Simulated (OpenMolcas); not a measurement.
**Os⁵⁺ with 6 ligands (chloride): CASSCF and CASPT2 levels and susceptibility**

Aim: the ligand-field states of Os⁵⁺ in this surrounding, its lowest levels with spin-orbit coupling and its magnetic susceptibility.

The numbers are computed with OpenMolcas 26.06 (state-averaged CASSCF and CASPT2, spin-orbit coupling by RASSI with atomic mean-field integrals), except any that are marked as measured or tabulated.

### Step 1. The atom as given

| Item | Value |
| --- | --- |
| Species | Os⁵⁺ (osmium, Z = 76, 71 electrons) |
| Basis | ANO-RCC-VTZP [8s7p5d3f2g1h], 212 functions with the ligands |
| Scalar Hamiltonian | DKH2, point nucleus |
| Inactive shells | 1s 2s 2p 3s 3p 3d 4s 4p 4d 4f 5s 5p of the metal, and all ligand shells |
| Active space | 3 electrons in 5 orbitals (5d) |
| Some configurations of this space | 5d³ |
| Orbitals | optimised for each spin and parity, averaged over all roots |

Outer shells as boxes (Hund's rule):

5d3
```
5d [↑ ][↑ ][↑ ][  ][  ]
```

Os⁵⁺ is taken with 6 ligands (chloride) in octahedron coordination (Oh) at 2.48 Å. A charge of +0.167 e stands 2.4 Å behind each ligand. Ligand basis ANO-RCC-VDZP. The distances are assumed, not relaxed.

```xyz
7

Os    0.0000    0.0000    0.0000
Cl    2.4800    0.0000    0.0000
Cl    0.0000    2.4800    0.0000
Cl   -2.4800    0.0000    0.0000
Cl    0.0000   -2.4800    0.0000
Cl    0.0000    0.0000    2.4800
Cl    0.0000    0.0000   -2.4800
```

Each step is its own input file, run in one work folder so that later steps find the files of earlier ones. Labels, J, g values, rates, χT and fits are worked out afterwards by a script from the matrices that RASSI stores. The input lists half of the charges; inversion (Group=XYZ) makes the rest.

### Step 2. One- and two-electron integrals

The input, a.inp:

```
&GATEWAY
Coord
7

Os 0.0 0.0 0.0
Cl 2.480000 0.000000 0.000000
Cl 0.000000 2.480000 0.000000
Cl -2.480000 0.000000 0.000000
Cl 0.000000 -2.480000 0.000000
Cl 0.000000 0.000000 2.480000
Cl 0.000000 0.000000 -2.480000
Basis=Os.ANO-RCC-VTZP,Cl.ANO-RCC-VDZP
Group=XYZ
NoMove
AngMom=0.0 0.0 0.0
AMFI
RICD
XField
3 Angstrom 0
4.880000 0.000000 0.000000 0.166667
0.000000 4.880000 0.000000 0.166667
0.000000 0.000000 4.880000 0.166667
&SEWARD
```

Started as:

```
$ OMP_NUM_THREADS=1 MOLCAS_MEM=2457 MOLCAS_PROJECT=a pymolcas a.inp > a.log
```

Standard output:

```text
Basis set label: OS.ANO-RCC...8S7P5D3F2G1H.

      Electronic valence basis set:
      ------------------
      Associated Effective Charge  76.000000 au
      Associated Actual Charge     76.000000 au
      Nuclear Model: Point charge

      Shell  nPrim  nBasis  Cartesian Spherical Contaminant
         s      24       8        X
         p      21       7        X
         d      15       5                 X
         f      11       3                 X
         g       4       2                 X
         h       2       1                 X
                  Relativistic Douglas-Kroll-Hess integrals:
                    - DKH order of Hamiltonian: 2
                    - DKH order of Properties : 0
                  Atomic mean-field integrals
```

### Step 3. Reference wave functions, quartets of even parity, 10 roots

The input, a.inp:

```
&RASSCF
FileOrb=start.orb
Symmetry=1
Spin=4
nActEl=3 0 0
Inactive=42 46
Ras2=5 0
CIRoot=10 10 1
SDav=10
CIMx=300
Iter=150 100
PrWF=0.3
OrbListing=Nothing
MaxOrb=0
LevShft=1.0
>>> COPY $Project.JobIph JOB001
```

Started as:

```
$ OMP_NUM_THREADS=1 MOLCAS_MEM=2457 MOLCAS_PROJECT=a pymolcas a.inp > a.log
```

start.orb holds start orbitals that the driver prepared beforehand, or those of the step before.

Standard output, shortened:

```text
[...]
      Number of active orbitals                  5
[...]
      Spin quantum number                      1.5
[...]
      Active orbitals                            5   0
[...]
      Number of CSFs                            10
      Number of root(s) required                10
[...]
      Convergence after 19 iterations
[...]
      Natural orbitals and occupation numbers for root  1
      sym 1:   1.000000   1.000000   0.000000   1.000000   0.000000
      Natural orbitals and occupation numbers for root  2
      sym 1:   1.000000   0.056951   0.056951   0.943049   0.943049
      Natural orbitals and occupation numbers for root  3
      sym 1:   1.000000   0.943051   0.943051   0.056949   0.056949
::    RASSCF root number  1 Total energy: -20003.49301617
::    RASSCF root number  2 Total energy: -20003.37839384
::    RASSCF root number  3 Total energy: -20003.37839384
[...]
::    RASSCF root number  7 Total energy: -20003.35081078
::    RASSCF root number  8 Total energy: -20003.24708614
::    RASSCF root number  9 Total energy: -20003.24708614
::    RASSCF root number 10 Total energy: -20003.24708614
```

### Step 4. CASSCF: doublets of even parity, 40 roots

The input, a.inp:

```
&RASSCF
FileOrb=start.orb
Symmetry=1
Spin=2
nActEl=3 0 0
Inactive=42 46
Ras2=5 0
CIRoot=40 40 1
SDav=40
CIMx=300
Iter=150 100
PrWF=0.3
OrbListing=Nothing
MaxOrb=0
LevShft=1.0
>>> COPY $Project.JobIph JOB002
```

Started as:

```
$ OMP_NUM_THREADS=1 MOLCAS_MEM=2457 MOLCAS_PROJECT=a pymolcas a.inp > a.log
```

Standard output, shortened:

```text
[...]
      Number of active orbitals                  5
[...]
      Spin quantum number                      0.5
[...]
      Active orbitals                            5   0
[...]
      Number of CSFs                            40
      Number of root(s) required                40
[...]
      Convergence after 15 iterations
[...]
      Natural orbitals and occupation numbers for root  1
      sym 1:   1.001405   0.989755   0.010485   0.001522   0.996833
      Natural orbitals and occupation numbers for root  2
      sym 1:   1.002240   0.990590   0.001522   0.010485   0.995163
      Natural orbitals and occupation numbers for root  3
      sym 1:   1.000525   0.995035   0.003378   0.002505   0.998557
::    RASSCF root number  1 Total energy: -20003.43674781
::    RASSCF root number  2 Total energy: -20003.43674781
::    RASSCF root number  3 Total energy: -20003.43263801
[...]
::    RASSCF root number 27 Total energy: -20003.21801574
::    RASSCF root number 28 Total energy: -20003.21801574
::    RASSCF root number 29 Total energy: -20003.21801574
::    RASSCF root number 30 Total energy: -20003.21409574
```

### Step 5. State interaction with spin-orbit coupling

The input, a.inp:

```
&RASSI
NrOfJobIphs=2 10 40
1 2 3 4 5 6 7 8 9 10
1 2 3 4 5 6 7 8 9 10 11 12 13 14 15 16 17 18 19 20 21 22 23 24 25 26 27
28 29 30 31 32 33 34 35 36 37 38 39 40
IphNames
JOB001
JOB002
EJob
SpinOrbit
DIPRint=1.0
SOCoupling=1000.0
Subsets=2
Property=9
'ANGMOM' 1 'ANGMOM' 2 'ANGMOM' 3 'MLTPL  1' 1 'MLTPL  1' 2 'MLTPL  1' 3
'AMFI' 1 'AMFI' 2 'AMFI' 3
SOProperty=3
'ANGMOM' 1 'ANGMOM' 2 'ANGMOM' 3
```

Started as:

```
$ OMP_NUM_THREADS=1 MOLCAS_MEM=2457 MOLCAS_PROJECT=a pymolcas a.inp > a.log
```

Standard output, shortened:

```text
SPIN-FREE ENERGIES:
  (Shifted by EMIN (a.u.) =     -20003.4930161733)
 SF State       Relative EMIN(au)   Rel lowest level(eV)    D:o, cm**(-1)
     1             0.0000000000        0.0000000000              0.0000
    11             0.0562683595        1.5311400635          12349.4775
    12             0.0562683595        1.5311400635          12349.4775
    13             0.0603781621        1.6429734891          13251.4749
    14             0.0603781621        1.6429734891          13251.4749
    15             0.0603781621        1.6429734891          13251.4749
    16             0.0898357715        2.4445558778          19716.6728
    17             0.0898357715        2.4445558778          19716.6728
    18             0.0898357722        2.4445558954          19716.6730
     2             0.1146223325        3.1190325627          25156.6942
[...]
Eigenvalues of complex Hamiltonian:
   -----------------------------------
  (Shifted by EMIN (a.u.) =     -20003.4930161733)
 SO State       Relative EMIN(au)   Rel lowest level(eV)    D:o, cm**(-1)
     1            -0.0071714803        0.0000000000              0.0000
     2            -0.0071714803        0.0000000006              0.0000
     3            -0.0071714803        0.0000000006              0.0000
     4            -0.0071714803        0.0000000000              0.0000
     5             0.0451079279        1.4225951700          11474.0038
     6             0.0451079279        1.4225951700          11474.0038
     7             0.0451079282        1.4225951759          11474.0039
     8             0.0451079282        1.4225951759          11474.0039
     9             0.0519606367        1.6090668759          12977.9996
    10             0.0519606367        1.6090668759          12977.9996
    11             0.0519606368        1.6090668785          12977.9996
[...]
```

These steps took 94 s in all on 1 thread of Arm Neoverse V2, shared host.

States without spin-orbit coupling:

| state | degeneracy | E (cm-1) |
| --- | --- | --- |
| 4A2 | 1 | 0 |
| 2E | 2 | 12349 |
| doublet | 3 | 13251 |
| doublet | 3 | 19717 |
| 4T2 | 3 | 25157 |
| 4T1 | 3 | 31210 |
| 2A1 | 1 | 34547 |
| doublet | 3 | 34628 |
| doublet | 3 | 36195 |
| 2E | 2 | 37890 |
| 2T1 | 3 | 39201 |
| 2T2 | 3 | 43220 |
| 2A2 | 1 | 45687 |
| 2E | 2 | 53893 |
| 4T1 | 3 | 53975 |
| 2T2 | 3 | 60356 |
| doublet | 3 | 61216 |
| 2T1 | 3 | 64829 |
| doublet | 3 | 75693 |
| 2E | 2 | 89893 |

With spin-orbit coupling:

| E (cm-1) | Degeneracy | Label | 2S+1 | g |
| --- | --- | --- | --- | --- |
| 0.0 | 4 | Γ8 | 4 |  |
| 11474 | 4 | Γ8 | 2 |  |
| 12978 | 4 | Γ8 | 2 |  |
| 13966 | 2 |  | 2 | 0.30 0.30 0.30 |
| 20503 | 2 |  | 2 | 1.64 1.64 1.64 |
| 21703 | 4 | Γ8 | 2 |  |
| 25060 | 2 |  | 4 | 2.50 2.50 2.50 |
| 25955 | 4 | Γ8 | 4 |  |
| 26310 | 4 | Γ8 | 4 |  |
| 27012 | 2 |  | 4 | 2.27 2.27 2.27 |
| 30750 | 2 | Γ6 | 4 | 2.84 2.84 2.84 |
| 32192 | 4 | Γ8 | 4 |  |
| 32867 | 2 | Γ7 | 4 | 1.53 1.53 1.53 |
| 33751 | 4 | Γ8 | 4 |  |
| 35323 | 2 |  | 2 | 0.83 0.83 0.83 |
| 35559 | 4 | Γ8 | 2 |  |
| 35667 | 2 |  | 2 | 0.24 0.24 0.24 |
| 37669 | 2 |  | 2 | 0.63 0.63 0.63 |
| 38533 | 4 | Γ8 | 2 |  |
| 40346 | 4 | Γ8 | 2 |  |
| 41192 | 2 | Γ6 | 2 | 0.16 0.16 0.16 |
| 41245 | 4 | Γ8 | 2 |  |
| 43825 | 2 | Γ7 | 2 | 1.40 1.40 1.40 |
| 45216 | 4 | Γ8 | 2 |  |

Principal g values are given for doublets only; a zero marks a field direction without first-order Zeeman splitting.

Powder χT (cm³ K/mol): 1.43 at 2 K, 1.43 at 5 K, 1.43 at 10 K, 1.43 at 20 K, 1.43 at 50 K, 1.44 at 100 K, 1.44 at 150 K, 1.44 at 200 K, 1.44 at 250 K, 1.44 at 300 K.

The orbitals of the open shell are 59 to 84 % metal; the Mulliken charge of the metal is +0.73 e.

### Step 6. CASPT2: IPEA 0.25, imaginary shift 0.1 (closed shells correlated: 5s 5p of the metal, with ligand shells; the Frozen line counts the rest)

The input, a.inp:

```
>>> COPY JOB001 $Project.JobIph
&CASPT2
Multistate=10 1 2 3 4 5 6 7 8 9 10
NoMult
Frozen=29 31
IPEA=0.25
Imaginary=0.1
MaxIter=60
WThr=0.0 0.3 0.05
PrWF=0.5
NoMix
>>> COPY JOB002 $Project.JobIph
&CASPT2
Multistate=40 1 2 3 4 5 6 7 8 9 10 11 12 13 14 15 16 17 18 19 20 21 22
23 24 25 26 27 28 29 30 31 32 33 34 35 36 37 38 39 40
NoMult
Frozen=29 31
IPEA=0.25
Imaginary=0.1
MaxIter=60
WThr=0.0 0.3 0.05
PrWF=0.5
NoMix
```

Standard output:

```text
Orbital specifications:
      -----------------------

      Symmetry species                           1   2
                                                ag  au
      Frozen orbitals                           29  31
      Inactive orbitals                         13  15
      Active orbitals                            5   0
      Secondary orbitals                        58  61
      Deleted orbitals                           0   0
      Number of basis functions                105 107
Type of calculation                        SS-CASPT2
      Fock operator                              state-specific
      IPEA shift                                 0.25
      Real shift                                 0.00
      Imaginary shift                            0.10
      The input orbitals will be transformed to quasi-canonical
Reference energy:      -20003.4930161733
      E2 (Non-variational):      -1.5317595821
      Shift correction:          -0.0040654976
      E2 (Variational):          -1.5358250797
      Total energy:          -20005.0288412530
      Residual norm:              0.0000008085
      Reference weight:           0.59984
      Contributions to the CASPT2 correlation energy
      Active & Virtual Only:         -0.0113761722
      One Inactive Excited:          -0.2196745330
      Two Inactive Excited:          -1.3007088769
Reference energy:      -20003.3783938407
      E2 (Non-variational):      -1.5157956289
      Shift correction:          -0.0042219021
      E2 (Variational):          -1.5200175309
      Total energy:          -20004.8984113717
      Residual norm:              0.0000003380
      Reference weight:           0.59722
      Contributions to the CASPT2 correlation energy
      Active & Virtual Only:         -0.0095065356
      One Inactive Excited:          -0.2152555721
      Two Inactive Excited:          -1.2910335212
::    CASPT2 Root  1     Total energy: -20005.02884125
::    CASPT2 Root  2     Total energy: -20004.89841137
::    CASPT2 Root  3     Total energy: -20004.89841099
::    CASPT2 Root  4     Total energy: -20004.89726298
::    CASPT2 Root  5     Total energy: -20004.87827041
::    CASPT2 Root  6     Total energy: -20004.87827773
::    CASPT2 Root  7     Total energy: -20004.87825525
::    CASPT2 Root  8     Total energy: -20004.75854873
::    CASPT2 Root  9     Total energy: -20004.75838669
::    CASPT2 Root 10     Total energy: -20004.75839787
Orbital specifications:
      -----------------------

      Symmetry species                           1   2
                                                ag  au
      Frozen orbitals                           29  31
      Inactive orbitals                         13  15
      Active orbitals                            5   0
      Secondary orbitals                        58  61
      Deleted orbitals                           0   0
      Number of basis functions                105 107
Type of calculation                        SS-CASPT2
      Fock operator                              state-specific
      IPEA shift                                 0.25
      Real shift                                 0.00
      Imaginary shift                            0.10
      The input orbitals will be transformed to quasi-canonical
Reference energy:      -20003.4367478138
      E2 (Non-variational):      -1.5541701136
      Shift correction:          -0.0042042521
      E2 (Variational):          -1.5583743657
      Total energy:          -20004.9951221794
      Residual norm:              0.0000004739
      Reference weight:           0.59369
      Contributions to the CASPT2 correlation energy
      Active & Virtual Only:         -0.0164082059
      One Inactive Excited:          -0.2204078448
      Two Inactive Excited:          -1.3173540629
Reference energy:      -20003.4367478135
      E2 (Non-variational):      -1.5539922364
      Shift correction:          -0.0042075498
      E2 (Variational):          -1.5581997862
      Total energy:          -20004.9949475997
      Residual norm:              0.0000004613
      Reference weight:           0.59370
      Contributions to the CASPT2 correlation energy
      Active & Virtual Only:         -0.0164179912
      One Inactive Excited:          -0.2202216027
      Two Inactive Excited:          -1.3173526425
::    CASPT2 Root  1     Total energy: -20004.99512218
::    CASPT2 Root  2     Total energy: -20004.99494760
::    CASPT2 Root  3     Total energy: -20004.99809374
::    CASPT2 Root  4     Total energy: -20004.99812722
::    CASPT2 Root  5     Total energy: -20004.99789118
::    CASPT2 Root  6     Total energy: -20004.97118605
::    CASPT2 Root  7     Total energy: -20004.97122071
::    CASPT2 Root  8     Total energy: -20004.97015295
::    CASPT2 Root  9     Total energy: -20004.88570764
::    CASPT2 Root 10     Total energy: -20004.88579946
::    CASPT2 Root 11     Total energy: -20004.88766113
::    CASPT2 Root 12     Total energy: -20004.88695074
::    CASPT2 Root 13     Total energy: -20004.87788841
::    CASPT2 Root 14     Total energy: -20004.87870740
::    CASPT2 Root 15     Total energy: -20004.87841809
::    CASPT2 Root 16     Total energy: -20004.87372309
::    CASPT2 Root 17     Total energy: -20004.87475040
::    CASPT2 Root 18     Total energy: -20004.87345482
::    CASPT2 Root 19     Total energy: -20004.87346329
::    CASPT2 Root 20     Total energy: -20004.87093961
::    CASPT2 Root 21     Total energy: -20004.85663210
::    CASPT2 Root 22     Total energy: -20004.85674466
::    CASPT2 Root 23     Total energy: -20004.85665821
::    CASPT2 Root 24     Total energy: -20004.85684030
::    CASPT2 Root 25     Total energy: -20004.82148741
::    CASPT2 Root 26     Total energy: -20004.82140048
::    CASPT2 Root 27     Total energy: -20004.76011208
::    CASPT2 Root 28     Total energy: -20004.76008545
::    CASPT2 Root 29     Total energy: -20004.76010916
::    CASPT2 Root 30     Total energy: -20004.76462376
```

This run took 7.8 min in all on 1 thread of Arm Neoverse V2, shared host.

SS-CASPT2: lowest energy less the reference's lowest, -1.5358 hartree; reference weights 0.573 to 0.600.

Spin-free states, with their symmetry labels:

| state | degeneracy | E (cm-1) |
| --- | --- | --- |
| 4A2 | 1 | 0 |
| doublet | 3 | 6761 |
| 2E | 2 | 7420 |
| doublet | 3 | 12727 |
| 4T2 | 3 | 28710 |
| doublet | 3 | 31174 |
| 2A1 | 1 | 31414 |
| doublet | 3 | 33032 |
| 4T1 | 3 | 33047 |
| 2E | 2 | 33932 |
| 2T1 | 3 | 34287 |
| 2A2 | 1 | 37750 |
| 2T2 | 3 | 37785 |
| 2E | 2 | 45518 |
| doublet | 3 | 58360 |
| 2T2 | 3 | 58981 |
| 4T1 | 3 | 59345 |
| 2T1 | 3 | 60854 |
| doublet | 3 | 67937 |
| 2E | 2 | 88235 |

With spin-orbit coupling:

| E (cm-1) | Degeneracy | Label | 2S+1 | g |
| --- | --- | --- | --- | --- |
| 0 | 4 | Γ8 | 4 |  |
| 6470 | 4 | Γ8 | 2 |  |
| 8000 | 4 | Γ8 | 2 |  |
| 8140 | 2 |  | 2 | 0.33 0.33 0.33 |
| 14600 | 2 |  | 2 | 1.81 1.81 1.81 |
| 16240 | 4 | Γ8 | 2 |  |
| 28310 | 2 |  | 4 | 2.45 2.45 2.45 |
| 28730 | 4 | Γ8 | 4 |  |
| 29080 | 4 | Γ8 | 4 |  |
| 29950 | 2 |  | 4 | 1.73 1.73 1.73 |
| 30670 | 2 | Γ6 | 2 | 2.35 2.35 2.35 |
| 31170 | 4 | Γ8 | 2 |  |
| 31330 | 2 |  | 2 | 0.37 0.37 0.37 |
| 34060 | 2 |  | 2 | 1.06 1.06 1.06 |
| 34940 | 4 | Γ8 | 2 |  |
| 35570 | 4 | Γ8 | 4 |  |
| 35940 | 2 | Γ7 | 4 | 1.11 1.11 1.11 |
| 36290 | 2 | Γ6 | 2 | 2.37 2.37 2.37 |
| 36450 | 4 | Γ8 | 2 |  |
| 37270 | 2 | Γ6 | 2 | 0.17 0.17 0.17 |
| 37290 | 4 | Γ8 | 2 |  |
| 37530 | 4 | Γ8 | 2 |  |
| 39200 | 2 | Γ7 | 2 | 1.71 1.71 1.71 |
| 40230 | 2 | Γ7 | 2 | 2.49 2.49 2.49 |

Powder χT (cm³ K/mol): 1.21 at 2 K, 1.21 at 5 K, 1.21 at 10 K, 1.21 at 20 K, 1.21 at 50 K, 1.22 at 100 K, 1.22 at 150 K, 1.22 at 200 K, 1.23 at 250 K, 1.23 at 300 K.

### Step 7. The methods side by side

A. CASSCF
B. SS-CASPT2, IPEA 0.25, imaginary shift 0.1 (closed shells correlated: 5s 5p of the metal, with ligand shells; the Frozen line counts the rest)

| method | ground state | first state of that spin (cm-1) | first gap with spin-orbit (cm-1) | χT at 300 K |
| --- | --- | --- | --- | --- |
| A | 4A2 | 4T2 25160 | 11474.0 | 1.44 |
| B | 4A2 | 4T2 28710 | 6474.0 | 1.23 |

### Step 8. Results

| quantity | value |
| --- | --- |
| method | SS-CASPT2, IPEA 0.25, imaginary shift 0.1 (closed shells correlated: 5s 5p of the metal, with ligand shells; the Frozen line counts the rest) |
| spin-free ground state | 4A2, 1-fold in its orbital part |
| first state of the same spin within the active space | 4T2 at 28700 cm⁻¹ |
| lowest level | 4-fold Γ8 |
| next level | 6474.0 cm⁻¹ |
| χT at 300 K | 1.23 cm³ K/mol |
| effective moment at 300 K | 3.14 μB |

Cost by method:

| method | time of its own steps | time with the reference |
| --- | --- | --- |
| A. CASSCF | 94 s | 94 s |
| B. SS-CASPT2, IPEA 0.25, imaginary shift 0.1, +5s 5p | 7.8 min | 9.4 min |

Times are of one thread on a shared host.

What this shows: The spin-free ground state (4A2) is 1-fold and keeps the highest spin of the shell. χT at 300 K is 1.23, against 1.88 cm³ K/mol for the spin alone, so spin-orbit coupling lowers it. CASPT2 does not keep the components of a term degenerate, and the means are used. The bonds are covalent and no ligand orbital is active, so the numbers are rough.
